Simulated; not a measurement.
# NiO2: the cost of one run

Computed with an electronic-structure code (DFT PBE+D3(BJ), scalar-relativistic, plane waves, PAW, unless a step's input says otherwise).

The COD entry's cell or inner coordinates are ideal or old and differ from later refinements, so a difference from it is no clean test against experiment.

1 further run of the same task is left out (set aside as unsound or not needed).

## Step 1: The structure to begin with

The structure is trigonal, space group P-3m1 (No. 164). Conventional cell: a = 3.841 Å, b = 3.841 Å, c = 5.117 Å, α = 90.00°, β = 90.00°, γ = 120.00°. Ni (site symmetry -3m) is surrounded by 6 Te at 2.58 Å. Around Te (site symmetry 3m) lie 3 Ni at 2.58 Å.

Structure file:

```
Ni Te
1.0
     3.84083    0.00000    0.00000
    -1.92042    3.32626    0.00000
     0.00000    0.00000    5.11684
Ni Te
1 2
Direct
  0.00000 0.00000 0.00000
  0.33333 0.66667 0.25618
  0.66667 0.33333 0.74382
```

It is the result of an earlier relaxation at this level (volume 21.79 Å³/atom; gap on the mesh: none (metal)).

## Step 2: Swap Te → O

The start of NiO2: fractional positions of relaxed NiTe2, cell scaled by 0.749, a guess from tabulated radii. Atoms that may carry a moment start with parallel spins.

## Step 3: A first look at the start (NiO2)

Input file input.yaml:

```yaml
crystal:
  lattice:
    - [2.8769523627, 0.0, 0.0]
    - [-1.4384761813, 2.4915138316, 0.0]
    - [0.0, 0.0, 3.8327421797]
  atoms:
    - { symbol: Ni, position: [0.0, 0.0, 0.0], spin: 2.0 }
    - { symbol: O, position: [0.3333333333, 0.6666666667, 0.2561831236] }
    - { symbol: O, position: [0.6666666667, 0.3333333333, 0.7438168764] }
basis:
  ecutwfc: 420
kpoints:
  mp_grid: { grid: [9, 9, 6] }
hamiltonian:
  xc: pbe
  dispersion: d3bj
scf:
  occupations: { method: gaussian, width: 0.1 }
  lower_state_search: "off"
output:
  forces: true
  stress: true
  eigenvalues: true
  populations: true
magnetization:
  spin_polarized: true
```

Started as:

```sh
> dft run input.yaml --threads 1 --pin off --max-ram 1331MiB --backend cpu --events-out ev --progress --plain --runs-dir out
```

Q: Estimate wall time and peak memory on 1 thread of an Arm CPU, shared host.

About 8.8 s, with a peak of 0.31 GiB.
